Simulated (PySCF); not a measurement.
# 3-ethylcyclopentanone: NMR shifts and electronic excitations in gas and solvents, part 2 of 2

PySCF 2.14.0. Atoms count from 0.

## 5. Excited states and response: CAM-B3LYP/def2-SVPD

Job settings and geometry (Å):

```
{"job": {"kind": "uv", "xc": "CAM-B3LYP", "basis": "def2-SVPD", "dynamic": true, "nstates": 6, "ntriplets": 0}, "charge": 0, "multiplicity": 1}
C      2.577332    -0.337905     0.561866
C      1.585472     0.288719    -0.405346
C      0.178064    -0.279382    -0.303916
C     -0.809386     0.304727    -1.327317
C     -2.184648    -0.076750    -0.793710
C     -2.016575    -0.104290     0.720042
O     -2.904422    -0.161209     1.528322
C     -0.528434    -0.043812     1.032153
H      2.654929    -1.426171     0.404189
H      2.278787    -0.176832     1.609587
H      3.584103     0.088775     0.437955
H      1.945198     0.160204    -1.441050
H      1.536485     1.380071    -0.236012
H      0.231053    -1.372335    -0.472712
H     -0.615839    -0.051449    -2.349940
H     -0.702519     1.403899    -1.342403
H     -3.015451     0.581990    -1.084097
H     -2.465748    -1.100255    -1.101179
H     -0.271933    -0.736911     1.845862
H     -0.320957     0.977962     1.403485
```

With the program's defaults for keys left out, this is: TDDFT CAM-B3LYP/def2-SVPD, vertical, gas phase, core orbitals frozen in the response.

Standard output:

```text
coarse grid: 16128 points
cycle   1  E = -348.5624656923  dE =  1.180e+00  |g| = 8.016e-01  |ddm| = 7.338e+00
cycle   2  E = -348.3521835180  dE =  2.103e-01  |g| = 1.373e+00  |ddm| = 2.859e+00
cycle   3  E = -348.7001356527  dE = -3.480e-01  |g| = 9.761e-02  |ddm| = 1.915e+00
cycle   4  E = -348.7021162798  dE = -1.981e-03  |g| = 4.875e-02  |ddm| = 2.642e-01
cycle   5  E = -348.7027089027  dE = -5.926e-04  |g| = 6.338e-03  |ddm| = 1.086e-01
cycle   6  E = -348.7027193645  dE = -1.046e-05  |g| = 2.793e-03  |ddm| = 2.076e-02
cycle   7  E = -348.7027214468  dE = -2.082e-06  |g| = 8.675e-04  |ddm| = 7.843e-03
final grid: 154128 points
cycle   8  E = -348.7804284518  dE = -5.041e-05  |g| = 3.941e-03  |ddm| = 1.432e-01
cycle   9  E = -348.7804273491  dE =  1.103e-06  |g| = 4.869e-03  |ddm| = 1.883e-02
cycle  10  E = -348.7804322477  dE = -4.899e-06  |g| = 9.242e-04  |ddm| = 7.467e-03
cycle  11  E = -348.7804323999  dE = -1.522e-07  |g| = 2.333e-04  |ddm| = 1.413e-03
cycle  12  E = -348.7804324122  dE = -1.233e-08  |g| = 3.095e-05  |ddm| = 6.042e-04
cycle  13  E = -348.7804324125  dE = -2.758e-10  |g| = 1.123e-05  |ddm| = 1.058e-04
converged SCF energy = -348.7804324125

Static polarisability (au): isotropic 83.559, principal 69.799 83.756 97.121

Singlet excitations
state   eV       nm        f      main configurations
  1   4.3175    287.2   0.00011   H->L 0.93
  2   6.9625    178.1   0.02381   H->L+1 0.62, H->L+2 0.12, H->L+3 0.11
  3   7.7346    160.3   0.00206   H->L+3 0.42, H->L+4 0.34
  4   7.8836    157.3   0.02178   H->L+4 0.36, H->L+3 0.15, H->L+2 0.14
  5   7.9240    156.5   0.00405   H->L+2 0.36, H->L+6 0.18, H->L+1 0.17
  6   8.1606    151.9   0.01677   H-2->L 0.63, H-1->L 0.30
```

Wall time 2.4 min (1 thread of Arm Neoverse N1, shared host); peak memory 1.3 GiB.

Frontier orbitals and where they lie:

```csv
orbital,eV,atoms
HOMO−3,-10.94,"C1 20 %, C0 15 %, C2 14 %"
HOMO−2,-10.76,"C3 20 %, C2 19 %, C0 13 %"
HOMO−1,-10.70,"C2 23 %, C1 14 %, H13 14 %"
HOMO,-8.51,"O6 56 %, C5 12 %, C7 11 %"
LUMO,0.61,"C5 34 %, O6 27 %, C4 9 %"
LUMO+1,1.23,"C0 11 %, C1 9 %, C3 8 %"
LUMO+2,1.67,"C0 19 %, C4 9 %, H8 9 %"
```

With each of the 6 states as a Gaussian band of 0.4 eV half-width at 1/e, the curve within the window shown has maxima at 178 nm (ε 970), 156 nm (ε 1,600) L/(mol cm). Beyond the last state computed it falls off for lack of states. The curve at chosen wavelengths:

```csv
nm,ε (L/mol/cm)
147,527
154,1533
162,1061
169,589
177,956
184,737
192,216
199,39
207,3
214,0
221,0
229,0
236,0
244,0
251,0
259,1
266,2
273,3
281,4
288,4
296,4
303,3
311,2
318,2
326,1
333,1
```

Leading natural transition orbitals of singlet state 2: the hole lies on O6 58 %; C4, C7 about 11 % each; C5 9 %; the particle on H16, H17, H19 about 14 % each; O6 13 %; H18 11 %.

Leading natural transition orbitals of singlet state 1: the hole lies on O6 64 %; C4, C7 about 10 % each; C5 7 %; the particle on C5 49 %; O6 29 %.

Further results of this job:

```csv
property,computed
dipole moment (D),3.45
polarisability (Å³),12.38
HOMO–LUMO gap (eV),9.12
−ε(HOMO) (eV),8.51
C6 with itself (au),3140
```

Orbitals, density, ELF and potential are computed afterwards from the orbital file.

Frontier orbitals at CAM-B3LYP/def2-SVPD, with the share of their density that lies nearest to each atom:

```csv
orbital,energy (eV),lies on
HOMO,-8.51,"O6 58 %; C4, C7 about 11 % each; C5 8 %"
LUMO,0.61,"C5 40 %; O6 25 %; H17, H19 about 8 % each"
```

ELF in a plane through or near 10 of the atoms.

Ten even steps from '0' (0.00) to '9' (1.00):
```
0000000000000000000000000000
0000000000000000000000000000
0000000000000000000000000000
0000000000000003410000000000
0000000049940048961000000000
0000000079980048961000000000
0000000069991036552124300000
0000341028973261676589840000
0002998436138587296699970000
0005999859678356261299840000
0004999617746685069754200000
0000455798303743823510000000
0000004999503541911654300000
0000006999406875648688730000
0000003897018995038478620000
0000000130007982048987410000
0000000000001210036653100000
0000000000000000002210000000
0000000000000000000000000000
0000000000000000000000000000
```
The map spans 12.4 Å across and 9.4 Å up, centred on the molecule. Atoms in the plane (x, y in Å): C0 (-2.6, -0.3), C1 (-1.5, 0.6), C3 (1.0, 1.1), C4 (2.3, 0.3), C5 (1.9, -1.1), O6 (2.7, -2.0), C7 (0.4, -1.2), H9 (-2.5, -1.3), H10 (-3.6, 0.1), H11 (-1.7, 1.7).

On the surface of density 0.002 e/bohr³ the electrostatic potential runs from -1.83 V near O6 to 0.92 V near C5.

## 6. TDDFT and polarisability: CAM-B3LYP/def2-SVPD in acetone

Same as in step 5 but for these lines:

```diff
@@ -1,2 +1,2 @@
-{"job": {"kind": "uv", "xc": "CAM-B3LYP", "basis": "def2-SVPD", "dynamic": true, "nstates": 6, "ntriplets": 0}, "charge": 0, "multiplicity": 1}
+{"job": {"kind": "uv", "xc": "CAM-B3LYP", "basis": "def2-SVPD", "solvent": "acetone", "nstates": 6, "ntriplets": 0}, "charge": 0, "multiplicity": 1}
 C      2.577332    -0.337905     0.561866
```

Level: TDDFT CAM-B3LYP/def2-SVPD, vertical, IEF-PCM acetone (non-equilibrium linear response), core orbitals frozen in the response.

Standard output:

```text
coarse grid: 16128 points
cycle   1  E = -348.5844607708  dE =  1.158e+00  |g| = 7.779e-01  |ddm| = 7.343e+00
cycle   2  E = -348.4353880249  dE =  1.491e-01  |g| = 1.230e+00  |ddm| = 2.464e+00
cycle   3  E = -348.7101877380  dE = -2.748e-01  |g| = 8.431e-02  |ddm| = 1.516e+00
cycle   4  E = -348.7116658866  dE = -1.478e-03  |g| = 4.174e-02  |ddm| = 2.311e-01
cycle   5  E = -348.7121003648  dE = -4.345e-04  |g| = 4.842e-03  |ddm| = 9.031e-02
cycle   6  E = -348.7121069032  dE = -6.538e-06  |g| = 2.076e-03  |ddm| = 1.605e-02
final grid: 154128 points
cycle   7  E = -348.7897764295  dE = -4.978e-05  |g| = 4.570e-03  |ddm| = 1.439e-01
cycle   8  E = -348.7897747131  dE =  1.716e-06  |g| = 5.735e-03  |ddm| = 2.035e-02
cycle   9  E = -348.7897814878  dE = -6.775e-06  |g| = 8.131e-04  |ddm| = 8.468e-03
cycle  10  E = -348.7897816091  dE = -1.213e-07  |g| = 2.727e-04  |ddm| = 1.350e-03
cycle  11  E = -348.7897816256  dE = -1.658e-08  |g| = 3.167e-05  |ddm| = 6.607e-04
cycle  12  E = -348.7897816260  dE = -3.178e-10  |g| = 1.363e-05  |ddm| = 9.043e-05
converged SCF energy = -348.7897816260

Static polarisability (au): isotropic 111.141, principal 98.522 113.161 121.740

Singlet excitations
state   eV       nm        f      main configurations
  1   4.4630    277.8   0.00014   H->L 0.95
  2   7.1531    173.3   0.03838   H->L+1 0.65, H->L+2 0.25
  3   7.7789    159.4   0.02911   H-1->L 0.59, H-2->L 0.33
  4   7.8890    157.2   0.01532   H-2->L 0.53, H-1->L 0.23, H-5->L 0.09
  5   8.0435    154.1   0.02425   H->L+4 0.33, H-3->L 0.20, H->L+1 0.09
  6   8.0768    153.5   0.01374   H-3->L 0.43
```

Run time: 1.8 min. Hardware: 1 thread of Arm Neoverse N1, shared host; peak memory 1.3 GiB.

This run: HOMO -8.65 eV, LUMO 0.61 eV; lowest singlet 4.46 eV.

## 7. TDDFT and polarisability: CAM-B3LYP/def2-SVPD in methanol

Same as in step 6 but for these lines:

```diff
@@ -1,2 +1,2 @@
-{"job": {"kind": "uv", "xc": "CAM-B3LYP", "basis": "def2-SVPD", "solvent": "acetone", "nstates": 6, "ntriplets": 0}, "charge": 0, "multiplicity": 1}
+{"job": {"kind": "uv", "xc": "CAM-B3LYP", "basis": "def2-SVPD", "solvent": "methanol", "nstates": 6, "ntriplets": 0}, "charge": 0, "multiplicity": 1}
 C      2.577332    -0.337905     0.561866
```

With the program's defaults for keys left out, this is: TDDFT CAM-B3LYP/def2-SVPD, vertical, IEF-PCM methanol (non-equilibrium linear response), core orbitals frozen in the response.

Standard output:

```text
coarse grid: 16128 points
cycle   1  E = -348.5850350767  dE =  1.158e+00  |g| = 7.773e-01  |ddm| = 7.343e+00
cycle   2  E = -348.4372472377  dE =  1.478e-01  |g| = 1.226e+00  |ddm| = 2.457e+00
cycle   3  E = -348.7104891671  dE = -2.732e-01  |g| = 8.401e-02  |ddm| = 1.509e+00
cycle   4  E = -348.7119562880  dE = -1.467e-03  |g| = 4.158e-02  |ddm| = 2.305e-01
cycle   5  E = -348.7123873266  dE = -4.310e-04  |g| = 4.797e-03  |ddm| = 8.986e-02
cycle   6  E = -348.7123937533  dE = -6.427e-06  |g| = 2.055e-03  |ddm| = 1.592e-02
final grid: 154128 points
cycle   7  E = -348.7900621557  dE = -4.980e-05  |g| = 4.552e-03  |ddm| = 1.439e-01
cycle   8  E = -348.7900604935  dE =  1.662e-06  |g| = 5.697e-03  |ddm| = 2.031e-02
cycle   9  E = -348.7900671803  dE = -6.687e-06  |g| = 8.093e-04  |ddm| = 8.423e-03
cycle  10  E = -348.7900673003  dE = -1.200e-07  |g| = 2.727e-04  |ddm| = 1.346e-03
cycle  11  E = -348.7900673169  dE = -1.659e-08  |g| = 3.153e-05  |ddm| = 6.595e-04
cycle  12  E = -348.7900673172  dE = -3.165e-10  |g| = 1.367e-05  |ddm| = 9.018e-05
converged SCF energy = -348.7900673172

Static polarisability (au): isotropic 112.258, principal 99.925 114.280 122.571

Singlet excitations
state   eV       nm        f      main configurations
  1   4.4681    277.5   0.00014   H->L 0.95
  2   7.1556    173.3   0.03803   H->L+1 0.66, H->L+2 0.25
  3   7.7683    159.6   0.02855   H-1->L 0.60, H-2->L 0.33
  4   7.8794    157.4   0.01418   H-2->L 0.54, H-1->L 0.23, H-5->L 0.09
  5   8.0444    154.1   0.03005   H-3->L 0.35, H->L+4 0.24
  6   8.0754    153.5   0.00544   H-3->L 0.29, H->L+1 0.11, H->L+4 0.11
```

Run time: 1.8 min. Hardware: 1 thread of Arm Neoverse N1, shared host; peak memory 1.3 GiB.

In short: HOMO -8.66 eV, LUMO 0.60 eV; lowest singlet 4.47 eV.

## 8. Side by side: NMR shifts

Shifts (ppm) of some atoms, chosen among heavy atoms and hydrogens apart, with basis size and wall time:

```csv
run,C5,C7,C4,C2,H13,H19,O6,functions,time
PBE0/pcSseg-1 in acetone,230.2,47.9,43.1,42.0,1.77,1.58,614.0,196,54 s
PBE0/pcSseg-1 in methanol,230.5,47.9,43.2,42.0,1.78,1.59,612.6,196,50 s
```

The continuum's effect on the ground state:

```csv
solvent,ε,polarisation energy (Eh),μ (D)
acetone,20.49,-0.0095,3.92
methanol,32.61,-0.0098,3.94
```

## 9. Run by run: electronic excitations

Excitations and ground-state properties, with basis size and wall time:

```csv
run,lowest singlet (eV),brightest (eV),f,gap (eV),α (Å³),μ (D),functions,time
CAM-B3LYP/def2-SVPD,4.32,6.96,0.024,9.12,12.38,3.45,259,2.4 min
CAM-B3LYP/def2-SVPD in acetone,4.46,7.15,0.038,9.26,16.47,4.38,259,1.8 min
CAM-B3LYP/def2-SVPD in methanol,4.47,7.16,0.038,9.26,16.63,4.41,259,1.8 min
```

The continuum's effect on the ground state:

```csv
solvent,ε,polarisation energy (Eh),μ (D)
acetone,20.49,-0.0112,4.38
methanol,32.61,-0.0117,4.41
```

## 10. Summary of results

The summary covers parts 1 to 2.

| quantity | value |
| --- | --- |
| point group | C1 |
| rotational constants (main isotopes) | 4.15, 1.26, 1.02 GHz |
| 13C shifts against TMS (PBE0/pcSseg-1, acetone) | 230.2, 47.9, 43.1, 42.0, 33.7, 32.8, 15.7 ppm |
| 1H shifts against TMS (PBE0/pcSseg-1, acetone, means over atoms taken as alike) | 2.29, 2.22, 2.14, 1.97, 1.77, 1.59, 1.58, 1.32, 1.02, 1.01 ppm |
| 17O shifts against H2O (PBE0/pcSseg-1, acetone) | 614.0 ppm |
| lowest singlet (CAM-B3LYP/def2-SVPD) | 4.32 eV (287 nm), f = 0.000 |
| brightest single state of those computed | state 2, 6.96 eV, f = 0.024 |
| surface potential, least and greatest | -1.83 V and 0.92 V |
| range of the shift of O6 | 612.6 to 614.0 ppm |
| range of the lowest singlet | 4.32 to 4.47 eV |

What this shows: The optimisation took 7 steps and gained 0.199 eV; among the close pairs (by a distance rule), C0–H8 changed most, from 1.053 to 1.102 Å. No frequency check was run at this level, so the end point may be a saddle. The most deshielded carbon is C5 (ketone carbonyl carbon), at 230.2 ppm: low-lying n→π* states of the double bond to the heteroatom give a large paramagnetic term (-296 ppm). At PBE0/pcSseg-1: Shielding is most anisotropic at O6 (span 1169 ppm, paramagnetic term -668 ppm). The first singlet state (HOMO→LUMO 0.93) lies at 4.32 eV and is dark; of the 6 states computed, the strongest absorption comes from state 2 at 6.96 eV. In ppm, O6 moves most: its shift spreads over 1.5 ppm, from 612.6 (PBE0/pcSseg-1 in methanol) to 614.0 (PBE0/pcSseg-1 in acetone). The continuum holds electrostatics alone: no hydrogen bonds to the solvent, and the gas-phase geometry is kept. The lowest singlet runs from 4.32 eV (CAM-B3LYP/def2-SVPD) to 4.47 eV (CAM-B3LYP/def2-SVPD in methanol), while the orbital gap spans 9.12 to 9.26 eV. 
